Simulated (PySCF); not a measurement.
# CH3Br3Ti: NMR shieldings

Aim: compute the NMR shieldings of CH3Br3Ti (`[CH3][Ti]([Br])([Br])[Br]`).

Programs: PySCF 2.14.0, with routines of our own; each step states its level. All values are computed. Atoms count from 0.

## Step 1: The system as given

8 atoms, charge 0, multiplicity 1; geometry from: GFN2-xTB.

## Step 2: Optimising the geometry at PBE0-D3(BJ)/def2-SVP

The job: settings as JSON, then the geometry in Å.

```
{"job": {"xc": "PBE0", "basis": "def2-SVP", "d3": "d3bj", "grid": 1, "maxiter": 30, "shake": 0.01, "kind": "geom"}, "charge": 0, "multiplicity": 1}
C      1.177060     0.033990    -0.096820
Ti    -0.884660    -0.048650     0.067920
Br    -1.863420     1.749930    -1.131350
Br    -1.431080     0.105940     2.350650
Br    -1.623500    -2.107750    -0.833720
H      1.640350    -0.761680     0.442240
H      1.482070    -0.004460    -1.156330
H      1.558320     1.013550     0.304940
```

Started as:

```sh
$ OMP_NUM_THREADS=2 python heavy_run.py task.json out
```

This one command runs all jobs of the session in turn.

The log of the run:

```text
step   0  E = -8609.82784179  max force = 0.033120
step   1  E = -8609.83301478  max force = 0.003114
step   2  E = -8609.83326312  max force = 0.002197
step   3  E = -8609.83323762  max force = 0.002693
step   4  E = -8609.83315697  max force = 0.001769
step   5  E = -8609.83320812  max force = 0.001522
step   6  E = -8609.83324269  max force = 0.001436
step   7  E = -8609.83325841  max force = 0.001358
step   8  E = -8609.83326762  max force = 0.001316
step   9  E = -8609.83326959  max force = 0.001283
step  10  E = -8609.83326996  max force = 0.001263
step  11  E = -8609.83327000  max force = 0.001253
step  12  E = -8609.83326998  max force = 0.001248
step  13  E = -8609.83326996  max force = 0.001246
step  14  E = -8609.83326994  max force = 0.001244
step  15  E = -8609.83326992  max force = 0.001242
step  16  E = -8609.83326990  max force = 0.001240
step  17  E = -8609.83326987  max force = 0.001239
step  18  E = -8609.83326985  max force = 0.001237
step  19  E = -8609.83326982  max force = 0.001235
step  20  E = -8609.83326979  max force = 0.001233
step  21  E = -8609.83326975  max force = 0.001232
step  22  E = -8609.83326971  max force = 0.001230
step  23  E = -8609.83326967  max force = 0.001228
step  24  E = -8609.83326963  max force = 0.001226
step  25  E = -8609.83326958  max force = 0.001224
step  26  E = -8609.83326954  max force = 0.001223
step  27  E = -8609.83326949  max force = 0.001221
step  28  E = -8609.83326943  max force = 0.001219
step  29  E = -8609.83326938  max force = 0.001217
step  30  E = -8609.83326932  max force = 0.001215
optimisation not converged
```

Run time: 5.6 min. Hardware: 2 threads of Intel Xeon Platinum 8259CL at 2.50GHz, shared host; peak memory 0.9 GiB.

Along the way: (the energy doesn't fall at every step)

| step | energy from step 0 (eV) | largest force component (eV/Å) |
| --- | --- | --- |
| 0 | 0.0000 | 1.7031 |
| 1 | -0.1408 | 0.1601 |
| 2 | -0.1475 | 0.1130 |
| 3 | -0.1468 | 0.1385 |
| 4 | -0.1446 | 0.0910 |
| 5 | -0.1460 | 0.0783 |
| 6 | -0.1470 | 0.0738 |
| 7 | -0.1474 | 0.0698 |
| 8 | -0.1476 | 0.0677 |
| 9 | -0.1477 | 0.0660 |
| 10 | -0.1477 | 0.0649 |
| 11 | -0.1477 | 0.0644 |
| 12 | -0.1477 | 0.0642 |
| 13 | -0.1477 | 0.0641 |
| 14 | -0.1477 | 0.0640 |
| 15 | -0.1477 | 0.0639 |
| 16 | -0.1477 | 0.0638 |
| 17 | -0.1477 | 0.0637 |
| 18 | -0.1477 | 0.0636 |
| 19 | -0.1477 | 0.0635 |
| 20 | -0.1477 | 0.0634 |
| 21 | -0.1477 | 0.0634 |
| 22 | -0.1477 | 0.0632 |
| 23 | -0.1477 | 0.0631 |
| 24 | -0.1477 | 0.0630 |
| 25 | -0.1477 | 0.0629 |
| 26 | -0.1477 | 0.0629 |
| 27 | -0.1477 | 0.0628 |
| 28 | -0.1477 | 0.0627 |
| 29 | -0.1477 | 0.0626 |
| 30 | -0.1477 | 0.0625 |

Close pairs (by a distance rule), those that changed most:

| bond | before (Å) | after (Å) | change (Å) |
| --- | --- | --- | --- |
| C0–Ti1 | 2.070 | 2.010 | -0.060 |
| Ti1–Br2 | 2.373 | 2.319 | -0.054 |
| Ti1–Br4 | 2.366 | 2.321 | -0.045 |
| C0–H5 | 1.067 | 1.103 | +0.036 |
| Ti1–Br3 | 2.352 | 2.320 | -0.032 |
| C0–H7 | 1.125 | 1.102 | -0.024 |
| C0–H6 | 1.103 | 1.102 | -0.001 |

The end geometry stands in the next job.

The optimisation stopped before it met its thresholds, so this geometry is not quite a stationary point, and what follows inherits that.

| at the end point | value |
| --- | --- |
| point group (found at 0.08 Å tolerance) | C3v |
| rotational constants (GHz, main isotopes) | 0.727, 0.707, 0.425 |
| dipole moment (D) | 1.57 |

## Step 3: NMR shieldings: PBE0/pcJ-1 Br:dyall-v2z Ti:dyall-v2z (PBE0), spin–orbit

The job: settings as JSON, then the geometry in Å.

```
{"job": {"kind": "hnmr", "xc": "PBE0", "basis": {"default": "pcJ-1", "Br": "dyall-v2z", "Ti": "dyall-v2z"}, "rel": "so"}, "charge": 0, "multiplicity": 1}
C      1.091604     0.076859    -0.220988
Ti    -0.878595    -0.063919     0.150978
Br    -1.855089     1.706216    -0.985484
Br    -1.083301     0.148722     2.452563
Br    -1.491900    -2.165798    -0.619631
H      1.579759    -0.754900     0.313627
H      1.251464    -0.014292    -1.307925
H      1.441183     1.048013     0.164393
```

With the program's defaults for keys left out, this is: PBE0/pcJ-1 Br:dyall-v2z Ti:dyall-v2z GIAO NMR shielding, X2C with spin-orbit coupling, screened-nuclear two-electron part, Gaussian nuclei, gas phase.

The log of the run:

```text
spin-free SCF
coarse grid: 42048 points
cycle   1  E = -8711.6338778803  dE =  1.476e-01  |g| = 8.256e-01  |ddm| = 2.715e+00
cycle   2  E = -8705.3954017269  dE =  6.238e+00  |g| = 6.881e+00  |ddm| = 2.637e+00
cycle   3  E = -8711.6211098206  dE = -6.226e+00  |g| = 8.749e-01  |ddm| = 2.017e+00
cycle   4  E = -8711.7663474413  dE = -1.452e-01  |g| = 1.988e-01  |ddm| = 4.580e-01
cycle   5  E = -8711.7747226280  dE = -8.375e-03  |g| = 9.089e-02  |ddm| = 2.101e-01
cycle   6  E = -8711.7763958226  dE = -1.673e-03  |g| = 2.026e-02  |ddm| = 7.795e-02
cycle   7  E = -8711.7764557514  dE = -5.993e-05  |g| = 2.570e-03  |ddm| = 1.640e-02
cycle   8  E = -8711.7764573670  dE = -1.616e-06  |g| = 1.075e-03  |ddm| = 3.122e-03
final grid: 79800 points
cycle   9  E = -8711.7768815518  dE =  1.980e-06  |g| = 3.606e-03  |ddm| = 3.670e-03
cycle  10  E = -8711.7768444439  dE =  3.711e-05  |g| = 1.363e-02  |ddm| = 1.165e-02
cycle  11  E = -8711.7768842046  dE = -3.976e-05  |g| = 4.007e-04  |ddm| = 9.157e-03
cycle  12  E = -8711.7768842218  dE = -1.716e-08  |g| = 2.042e-04  |ddm| = 4.221e-04
cycle  13  E = -8711.7768842289  dE = -7.161e-09  |g| = 5.199e-05  |ddm| = 1.740e-04
converged SCF energy = -8711.7768842289
two-component SCF
cycle   1  E = -8711.5733290920  dE = -8.712e+03  |FDS-SDF| = 3.811e+01
cycle   2  E = -8712.0140885077  dE = -4.408e-01  |FDS-SDF| = 1.683e-01
cycle   3  E = -8712.0145098518  dE = -4.213e-04  |FDS-SDF| = 7.503e-03
cycle   4  E = -8712.0145557592  dE = -4.591e-05  |FDS-SDF| = 3.711e-03
cycle   5  E = -8712.0145651795  dE = -9.420e-06  |FDS-SDF| = 2.207e-03
cycle   6  E = -8712.0145702199  dE = -5.040e-06  |FDS-SDF| = 6.810e-04
cycle   7  E = -8712.0145703581  dE = -1.382e-07  |FDS-SDF| = 9.523e-04
cycle   8  E = -8712.0145705751  dE = -2.170e-07  |FDS-SDF| = 1.439e-04
cycle   9  E = -8712.0145705835  dE = -8.367e-09  |FDS-SDF| = 5.351e-05
converged, E = -8712.0145705835

Field gradients (au) and densities at the nuclei (bohr^-3)
atom        Vxx        Vyy        Vzz        centre      nuclear mean
  0 C      0.0463     0.0479    -0.0942        125.778        125.776
  1 Ti     0.0863     0.1517    -0.2380       7967.710       7965.891
  2 Br    -0.5761    -0.6689     1.2450      40817.221      40757.469
  3 Br    -0.5882    -0.6921     1.2803      40817.223      40757.470
  4 Br    -0.5853    -0.6674     1.2527      40817.217      40757.464
  5 H     -0.1394    -0.1485     0.2879          0.456          0.456
  6 H     -0.1395    -0.1491     0.2885          0.456          0.456
  7 H     -0.1400    -0.1494     0.2895          0.456          0.456
without picture change
  2 Br                           1.2823                     66240.419
  3 Br                           1.3188                     66240.422
  4 Br                           1.2903                     66240.412

Core orbital energies (eV)
atom   shell        mean    spread
  1 Ti 1s        -4905.310   0.000
  1 Ti 2s         -552.224   0.000
  1 Ti 3s          -68.671   0.000
  1 Ti 2p1/2      -460.479   0.000
  1 Ti 2p3/2      -454.731   0.036
  1 Ti 3p1/2       -43.789   0.000
  1 Ti 3p3/2       -43.080   0.162
  2 Br 1s       -13364.912   0.000
  2 Br 2s        -1754.255   0.000
  2 Br 3s         -247.267   0.000
  2 Br 4s          -22.507   0.000
  2 Br 2p1/2     -1577.875   0.000
  2 Br 2p3/2     -1530.524   0.012
  2 Br 3p1/2      -185.559   0.000
  2 Br 3p3/2      -178.622   0.057
  2 Br 3d3/2       -71.629   0.066
  2 Br 3d5/2       -70.551   0.088
  3 Br 1s       -13364.905   0.000
  3 Br 2s        -1754.248   0.000
  3 Br 3s         -247.260   0.000
  3 Br 4s          -22.497   0.000
  3 Br 2p1/2     -1577.867   0.000
  3 Br 2p3/2     -1530.517   0.012
  3 Br 3p1/2      -185.552   0.000
  3 Br 3p3/2      -178.615   0.057
  3 Br 3d3/2       -71.621   0.067
  3 Br 3d5/2       -70.543   0.089
  4 Br 1s       -13364.907   0.000
  4 Br 2s        -1754.250   0.000
  4 Br 3s         -247.262   0.000
  4 Br 4s          -22.500   0.000
  4 Br 2p1/2     -1577.870   0.000
  4 Br 2p3/2     -1530.519   0.012
  4 Br 3p1/2      -185.554   0.000
  4 Br 3p3/2      -178.617   0.056
  4 Br 3d3/2       -71.624   0.066
  4 Br 3d5/2       -70.546   0.088

vertical triplet (scalar unrestricted SCF): 2.989 eV

Shielding tensors (ppm)
atom      isotropic    diamagn.    paramagn.     s11        s22        s33       span
  0 C        73.07      244.38     -171.31      23.60      27.56     168.04     144.45
  1 Ti    -1583.82     1580.96    -3164.77   -1806.01   -1778.71   -1166.72     639.29
  2 Br     1323.54     2987.55    -1664.01     356.78     429.03    3184.82    2828.04
  3 Br     1317.51     2987.56    -1670.05     347.62     427.49    3177.40    2829.78
  4 Br     1329.18     2987.54    -1658.36     367.98     435.41    3184.15    2816.16
  5 H        29.10       28.05        1.04      21.90      31.07      34.32      12.42
  6 H        29.04       27.98        1.05      22.34      30.78      33.99      11.65
  7 H        29.03       28.02        1.01      22.12      30.88      34.09      11.97
```

It took 7.7 min on 2 threads of Intel Xeon Platinum 8259CL at 2.50GHz, shared host; peak memory 2.8 GiB.

In short:

| quantity | value |
| --- | --- |
| energy from spin-orbit coupling | -0.2377 Eh |

## Step 4: NMR shieldings: KT2/pcJ-1 Br:dyall-v2z Ti:dyall-v2z (KT2), spin–orbit

The job, as its differences from that of step 3:

```diff
@@ -1,2 +1,2 @@
-{"job": {"kind": "hnmr", "xc": "PBE0", "basis": {"default": "pcJ-1", "Br": "dyall-v2z", "Ti": "dyall-v2z"}, "rel": "so"}, "charge": 0, "multiplicity": 1}
+{"job": {"kind": "hnmr", "xc": "KT2", "basis": {"default": "pcJ-1", "Br": "dyall-v2z", "Ti": "dyall-v2z"}, "rel": "so"}, "charge": 0, "multiplicity": 1}
 C      1.091604     0.076859    -0.220988
```

Method: KT2/pcJ-1 Br:dyall-v2z Ti:dyall-v2z GIAO NMR shielding, X2C with spin-orbit coupling, screened-nuclear two-electron part, Gaussian nuclei, gas phase.

The log of the run:

```text
spin-free SCF
coarse grid: 42048 points
cycle   1  E = -8748.9451447636  dE =  1.064e-01  |g| = 2.026e+00  |ddm| = 2.956e+00
cycle   2  E = -8748.7430006532  dE =  2.021e-01  |g| = 1.315e+00  |ddm| = 1.389e+00
cycle   3  E = -8748.8001879625  dE = -5.719e-02  |g| = 9.872e-01  |ddm| = 1.479e+00
cycle   4  E = -8749.0146634343  dE = -2.145e-01  |g| = 4.281e-01  |ddm| = 9.049e-01
cycle   5  E = -8749.0005426918  dE =  1.412e-02  |g| = 4.698e-01  |ddm| = 4.776e-01
cycle   6  E = -8749.0429388628  dE = -4.240e-02  |g| = 1.025e-01  |ddm| = 3.101e-01
cycle   7  E = -8749.0451316016  dE = -2.193e-03  |g| = 2.985e-02  |ddm| = 7.764e-02
cycle   8  E = -8749.0453229789  dE = -1.914e-04  |g| = 3.328e-03  |ddm| = 1.690e-02
cycle   9  E = -8749.0453257234  dE = -2.744e-06  |g| = 1.165e-03  |ddm| = 3.738e-03
final grid: 79800 points
cycle  10  E = -8749.0449905216  dE = -8.947e-06  |g| = 7.031e-02  |ddm| = 3.998e-03
cycle  11  E = -8749.0449834410  dE =  7.081e-06  |g| = 6.186e-03  |ddm| = 8.176e-03
cycle  12  E = -8749.0449320979  dE =  5.134e-05  |g| = 1.580e-02  |ddm| = 1.921e-02
cycle  13  E = -8749.0449760264  dE = -4.393e-05  |g| = 8.642e-03  |ddm| = 1.495e-02
cycle  14  E = -8749.0449922495  dE = -1.622e-05  |g| = 1.670e-04  |ddm| = 5.361e-03
cycle  15  E = -8749.0449922518  dE = -2.323e-09  |g| = 2.292e-05  |ddm| = 9.636e-05
converged SCF energy = -8749.0449922518
two-component SCF
cycle   1  E = -8748.8402247319  dE = -8.749e+03  |FDS-SDF| = 3.826e+01
cycle   2  E = -8749.2834094550  dE = -4.432e-01  |FDS-SDF| = 1.442e-02
cycle   3  E = -8749.2833025487  dE =  1.069e-04  |FDS-SDF| = 2.265e-02
cycle   4  E = -8749.2831811717  dE =  1.214e-04  |FDS-SDF| = 3.308e-02
cycle   5  E = -8749.2834127692  dE = -2.316e-04  |FDS-SDF| = 2.260e-03
cycle   6  E = -8749.2834131374  dE = -3.682e-07  |FDS-SDF| = 5.964e-04
cycle   7  E = -8749.2834132293  dE = -9.195e-08  |FDS-SDF| = 1.399e-04
cycle   8  E = -8749.2834132335  dE = -4.160e-09  |FDS-SDF| = 1.665e-05
converged, E = -8749.2834132335

Field gradients (au) and densities at the nuclei (bohr^-3)
atom        Vxx        Vyy        Vzz        centre      nuclear mean
  0 C      0.0497     0.0514    -0.1011        131.183        131.181
  1 Ti     0.0911     0.1526    -0.2437       8071.740       8069.839
  2 Br    -0.5270    -0.5804     1.1074      41423.072      41358.046
  3 Br    -0.5383    -0.6053     1.1435      41423.074      41358.048
  4 Br    -0.5352    -0.5799     1.1151      41423.068      41358.042
  5 H     -0.1375    -0.1484     0.2860          0.481          0.481
  6 H     -0.1376    -0.1489     0.2865          0.481          0.481
  7 H     -0.1382    -0.1493     0.2875          0.481          0.481
without picture change
  2 Br                           1.1404                     67351.187
  3 Br                           1.1777                     67351.190
  4 Br                           1.1483                     67351.180

Core orbital energies (eV)
atom   shell        mean    spread
  1 Ti 1s        -4894.688   0.000
  1 Ti 2s         -542.981   0.000
  1 Ti 3s          -63.893   0.000
  1 Ti 2p1/2      -452.604   0.000
  1 Ti 2p3/2      -446.891   0.034
  1 Ti 3p1/2       -40.143   0.000
  1 Ti 3p3/2       -39.477   0.186
  2 Br 1s       -13348.574   0.000
  2 Br 2s        -1740.044   0.000
  2 Br 3s         -240.429   0.000
  2 Br 4s          -20.225   0.000
  2 Br 2p1/2     -1565.200   0.000
  2 Br 2p3/2     -1518.001   0.011
  2 Br 3p1/2      -179.639   0.000
  2 Br 3p3/2      -172.815   0.053
  2 Br 3d3/2       -68.097   0.060
  2 Br 3d5/2       -67.041   0.080
  3 Br 1s       -13348.570   0.000
  3 Br 2s        -1740.040   0.000
  3 Br 3s         -240.425   0.000
  3 Br 4s          -20.219   0.000
  3 Br 2p1/2     -1565.196   0.000
  3 Br 2p3/2     -1517.997   0.011
  3 Br 3p1/2      -179.634   0.000
  3 Br 3p3/2      -172.811   0.054
  3 Br 3d3/2       -68.093   0.061
  3 Br 3d5/2       -67.036   0.081
  4 Br 1s       -13348.569   0.000
  4 Br 2s        -1740.039   0.000
  4 Br 3s         -240.424   0.000
  4 Br 4s          -20.219   0.000
  4 Br 2p1/2     -1565.195   0.000
  4 Br 2p3/2     -1517.996   0.011
  4 Br 3p1/2      -179.634   0.000
  4 Br 3p3/2      -172.811   0.052
  4 Br 3d3/2       -68.093   0.060
  4 Br 3d5/2       -67.036   0.079

Shielding tensors (ppm)
atom      isotropic    diamagn.    paramagn.     s11        s22        s33       span
  0 C        96.09      249.92     -153.84      57.04      60.37     170.85     113.80
  1 Ti    -1471.38     1586.39    -3057.77   -1598.91   -1573.81   -1241.42     357.50
  2 Br     1350.64     2994.77    -1644.14     520.31     541.25    2990.35    2470.04
  3 Br     1346.62     2994.77    -1648.15     510.84     546.64    2982.39    2471.55
  4 Br     1353.77     2994.76    -1640.99     526.89     545.27    2989.14    2462.26
  5 H        29.16       28.48        0.68      23.06      31.22      33.21      10.15
  6 H        29.12       28.40        0.72      23.48      30.92      32.96       9.48
  7 H        29.10       28.44        0.66      23.29      31.01      33.01       9.72
```

Wall time 78 s (2 threads of Intel Xeon Platinum 8259CL at 2.50GHz, shared host); peak memory 1.9 GiB.

Key values:

| quantity | value |
| --- | --- |
| energy from spin-orbit coupling | -0.2384 Eh |

## Step 5: NMR shieldings: B3LYP/pcJ-1 Br:dyall-v2z Ti:dyall-v2z (B3LYP), spin–orbit

The job, as its differences from that of step 4:

```diff
@@ -1,2 +1,2 @@
-{"job": {"kind": "hnmr", "xc": "KT2", "basis": {"default": "pcJ-1", "Br": "dyall-v2z", "Ti": "dyall-v2z"}, "rel": "so"}, "charge": 0, "multiplicity": 1}
+{"job": {"kind": "hnmr", "xc": "B3LYP", "basis": {"default": "pcJ-1", "Br": "dyall-v2z", "Ti": "dyall-v2z"}, "rel": "so"}, "charge": 0, "multiplicity": 1}
 C      1.091604     0.076859    -0.220988
```

Method: B3LYP/pcJ-1 Br:dyall-v2z Ti:dyall-v2z GIAO NMR shielding, X2C with spin-orbit coupling, screened-nuclear two-electron part, Gaussian nuclei, gas phase.

The log of the run:

```text
spin-free SCF
coarse grid: 42048 points
cycle   1  E = -8712.9133278689  dE =  1.329e-01  |g| = 7.776e-01  |ddm| = 2.720e+00
cycle   2  E = -8706.2551935827  dE =  6.658e+00  |g| = 7.086e+00  |ddm| = 2.629e+00
cycle   3  E = -8712.8509391108  dE = -6.596e+00  |g| = 9.931e-01  |ddm| = 2.016e+00
cycle   4  E = -8713.0397820977  dE = -1.888e-01  |g| = 2.510e-01  |ddm| = 4.891e-01
cycle   5  E = -8713.0538257261  dE = -1.404e-02  |g| = 7.337e-02  |ddm| = 2.253e-01
cycle   6  E = -8713.0547387501  dE = -9.130e-04  |g| = 2.642e-02  |ddm| = 6.868e-02
cycle   7  E = -8713.0548593805  dE = -1.206e-04  |g| = 4.075e-03  |ddm| = 2.167e-02
cycle   8  E = -8713.0548633083  dE = -3.928e-06  |g| = 1.530e-03  |ddm| = 4.683e-03
final grid: 79800 points
cycle   9  E = -8713.0551276827  dE =  6.753e-06  |g| = 5.902e-03  |ddm| = 5.671e-03
cycle  10  E = -8713.0549922169  dE =  1.355e-04  |g| = 2.598e-02  |ddm| = 2.060e-02
cycle  11  E = -8713.0551352219  dE = -1.430e-04  |g| = 6.462e-04  |ddm| = 1.637e-02
cycle  12  E = -8713.0551352808  dE = -5.890e-08  |g| = 6.518e-05  |ddm| = 4.629e-04
cycle  13  E = -8713.0551352815  dE = -7.167e-10  |g| = 2.869e-05  |ddm| = 7.012e-05
converged SCF energy = -8713.0551352815
two-component SCF
cycle   1  E = -8712.8513680136  dE = -8.713e+03  |FDS-SDF| = 3.814e+01
cycle   2  E = -8713.2930495613  dE = -4.417e-01  |FDS-SDF| = 1.357e-01
cycle   3  E = -8713.2933731861  dE = -3.236e-04  |FDS-SDF| = 6.170e-03
cycle   4  E = -8713.2934062168  dE = -3.303e-05  |FDS-SDF| = 3.899e-03
cycle   5  E = -8713.2934103635  dE = -4.147e-06  |FDS-SDF| = 3.162e-03
cycle   6  E = -8713.2934127185  dE = -2.355e-06  |FDS-SDF| = 3.143e-03
cycle   7  E = -8713.2934154656  dE = -2.747e-06  |FDS-SDF| = 2.359e-04
cycle   8  E = -8713.2934155151  dE = -4.946e-08  |FDS-SDF| = 1.398e-04
cycle   9  E = -8713.2934155214  dE = -6.374e-09  |FDS-SDF| = 3.451e-05
converged, E = -8713.2934155214

Field gradients (au) and densities at the nuclei (bohr^-3)
atom        Vxx        Vyy        Vzz        centre      nuclear mean
  0 C      0.0534     0.0551    -0.1085        125.926        125.924
  1 Ti     0.0930     0.1584    -0.2514       7966.035       7964.216
  2 Br    -0.5424    -0.6502     1.1926      40821.553      40761.607
  3 Br    -0.5549    -0.6756     1.2305      40821.554      40761.608
  4 Br    -0.5530    -0.6475     1.2005      40821.548      40761.603
  5 H     -0.1377    -0.1468     0.2845          0.471          0.471
  6 H     -0.1378    -0.1474     0.2852          0.470          0.470
  7 H     -0.1384    -0.1478     0.2861          0.471          0.471
without picture change
  2 Br                           1.2280                     66250.591
  3 Br                           1.2672                     66250.593
  4 Br                           1.2362                     66250.584

Core orbital energies (eV)
atom   shell        mean    spread
  1 Ti 1s        -4898.137   0.000
  1 Ti 2s         -549.145   0.000
  1 Ti 3s          -67.395   0.000
  1 Ti 2p1/2      -458.257   0.000
  1 Ti 2p3/2      -452.521   0.037
  1 Ti 3p1/2       -42.924   0.000
  1 Ti 3p3/2       -42.217   0.164
  2 Br 1s       -13353.013   0.000
  2 Br 2s        -1749.595   0.000
  2 Br 3s         -244.922   0.000
  2 Br 4s          -22.025   0.000
  2 Br 2p1/2     -1574.374   0.000
  2 Br 2p3/2     -1527.071   0.012
  2 Br 3p1/2      -183.730   0.000
  2 Br 3p3/2      -176.811   0.056
  2 Br 3d3/2       -70.608   0.066
  2 Br 3d5/2       -69.535   0.087
  3 Br 1s       -13353.006   0.000
  3 Br 2s        -1749.588   0.000
  3 Br 3s         -244.914   0.000
  3 Br 4s          -22.016   0.000
  3 Br 2p1/2     -1574.367   0.000
  3 Br 2p3/2     -1527.064   0.012
  3 Br 3p1/2      -183.722   0.000
  3 Br 3p3/2      -176.803   0.057
  3 Br 3d3/2       -70.601   0.067
  3 Br 3d5/2       -69.528   0.088
  4 Br 1s       -13353.008   0.000
  4 Br 2s        -1749.590   0.000
  4 Br 3s         -244.916   0.000
  4 Br 4s          -22.018   0.000
  4 Br 2p1/2     -1574.369   0.000
  4 Br 2p3/2     -1527.066   0.012
  4 Br 3p1/2      -183.724   0.000
  4 Br 3p3/2      -176.805   0.056
  4 Br 3d3/2       -70.603   0.065
  4 Br 3d5/2       -69.530   0.087

Shielding tensors (ppm)
atom      isotropic    diamagn.    paramagn.     s11        s22        s33       span
  0 C        72.33      244.38     -172.05      24.86      28.78     163.36     138.50
  1 Ti    -1651.21     1580.13    -3231.34   -1851.69   -1824.76   -1277.17     574.52
  2 Br     1233.76     2988.60    -1754.84     245.61     321.93    3133.72    2888.11
  3 Br     1228.33     2988.60    -1760.28     236.17     322.40    3126.41    2890.24
  4 Br     1238.69     2988.58    -1749.89     256.37     327.13    3132.56    2876.19
  5 H        29.36       28.37        0.99      21.93      31.54      34.61      12.68
  6 H        29.31       28.29        1.02      22.38      31.25      34.30      11.92
  7 H        29.29       28.34        0.96      22.16      31.34      34.38      12.22
```

Run time: 6.8 min. Hardware: 2 threads of Intel Xeon Platinum 8259CL at 2.50GHz, shared host; peak memory 2.8 GiB.

In short:

| quantity | value |
| --- | --- |
| energy from spin-orbit coupling | -0.2383 Eh |

(Continued in part 2 of 2.)
